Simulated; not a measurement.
**Cl2HSi: atomisation energy from a Python script**

How much energy holds Cl2HSi together? Aim: an atomisation energy, for Cl2HSi, run from a script. SMILES: Cl[SiH]Cl.

Computed with an electronic-structure code through its Python package. Level of theory: PBE0+D4/def2-TZVP.

## 1. The system

Bond lengths: Cl1–Si2 2.021 Å, Si2–Cl3 2.021 Å, Si2–H4 1.452 Å. Angles: Cl1–Si2–Cl3 110.5°, Cl1–Si2–H4 109.8°, Cl3–Si2–H4 110.1°.

No structure file is read: the coordinates are typed or built in the script.

## 2. Script

File tae.py:

```python
# -*- coding: utf-8 -*-
from collections import Counter

import dft
from ase import Atoms


def single_point(molecule, charge=0, unpaired=0):
    calc = (
        molecule.calculation()
        .basis(gaussian="def2-TZVP")
        .functional("pbe0", dispersion="d4")
        .accuracy("high")
    )
    if charge:
        calc = calc.charge(charge)
    if unpaired:
        calc = calc.spin("collinear", total=unpaired)
    return calc.run(threads=1, backend="cpu").report["free_energy_ev"]

atoms = Atoms(["Cl", "Si", "Cl", "H"], positions=[
    [-1.63388, 0.16599, 0.87695],
    [0.18921, -0.3751, 0.1932],
    [0.24088, -0.28917, -1.82558],
    [1.20379, 0.49829, 0.75543],
])
mol = dft.Crystal.molecule_from_ase(atoms)

unpaired = {"Cl": 1, "Si": 2, "H": 1}
counts = Counter(site.symbol for site in mol.cartesian_sites)
atom_energy = {s: single_point(dft.Crystal.molecule().atom(s, (0, 0, 0)), 0, unpaired[s]) for s in counts}
whole = single_point(mol, 0, 1)
for s, e in atom_energy.items():
    print(f"{s:2s} x{counts[s]}  {e:14.5f} eV")
print(f"Cl2HSi: {whole:.5f} eV")
split = sum(counts[s] * e for s, e in atom_energy.items()) - whole
print(f"atomisation energy (no zero-point term): {split:.3f} eV, {split / sum(counts.values()):.3f} eV an atom")
```

## 3. The input behind the calls

The package turns the script's settings into the engine's input (first run):

```yaml
crystal:
  periodic: [false, false, false]
  atoms:
    - { symbol: Cl, position_ang: [0.0, 0.0, 0.0] }
accuracy: high
basis:
  gaussian:
    orbitals: def2-TZVP
hamiltonian:
  xc: pbe0
  dispersion: d4
magnetization:
  spin_polarized: true
  initial_magnetization: 1.0
```

## 4. The run

Run with:

```sh
> python tae.py
```

Output:

```text
Cl x2    -12517.16684 eV
Si x1     -7870.87826 eV
H  x1       -13.63389 eV
Cl2HSi: -32930.14119 eV
atomisation energy (no zero-point term): 11.295 eV, 2.824 eV an atom
```

Run time: 18 s. Hardware: 1 thread of Arm Neoverse V2, shared host; peak memory 0.55 GiB.

## 5. What changed from run to run

The engine's inputs for the other runs:

Run 2, against run 1:

```diff
@@ -4 +4 @@
-    - { symbol: Cl, position_ang: [0.0, 0.0, 0.0] }
+    - { symbol: Si, position_ang: [0.0, 0.0, 0.0] }
@@ -14 +14 @@
-  initial_magnetization: 1.0
+  initial_magnetization: 2.0
```

Run 3, against run 1:

```diff
@@ -4 +4 @@
-    - { symbol: Cl, position_ang: [0.0, 0.0, 0.0] }
+    - { symbol: H, position_ang: [0.0, 0.0, 0.0] }
```

Run 4, against run 1:

```diff
@@ -4 +4,4 @@
-    - { symbol: Cl, position_ang: [0.0, 0.0, 0.0] }
+    - { symbol: Cl, position_ang: [-1.63388, 0.16599, 0.87695] }
+    - { symbol: Si, position_ang: [0.18921, -0.3751, 0.1932] }
+    - { symbol: Cl, position_ang: [0.24088, -0.28917, -1.82558] }
+    - { symbol: H, position_ang: [1.20379, 0.49829, 0.75543] }
```

## 6. The runs side by side

One row for each of the 4 runs:

| run | system | unpaired or total moment | energy (eV) | <S²> | SCF cycles | CPU time (s) |
| --- | --- | --- | --- | --- | --- | --- |
| 1 | Cl | 1 | -12517.1668 | 0.75 | 18 | 0.95 |
| 2 | Si | 2 | -7870.8783 | 2.01 | 19 | 0.86 |
| 3 | H | 1 | -13.6339 | 0.75 | 9 | 0.07 |
| 4 | Cl2HSi | 1 | -32930.1412 | 0.75 | 26 | 16 |

Totals carry meaning only in balanced differences at one level of theory.

## 7. What came out

| quantity | value |
| --- | --- |
| atomisation energy, no zero point | 11.295 eV |
| runs compared | 4 |

What this shows: Zero-point motion and spin-orbit terms of the atoms are left out, and both would lower it. 11.295 eV from the electronic energies, without the zero-point term. What to keep in mind:
- The geometry is a force-field or estimated start, not a minimum of this method, and the basis set is short of its limit. All parts are taken at fixed geometry, without zero-point energy.
- The species is open-shell (spin multiplicity 2).
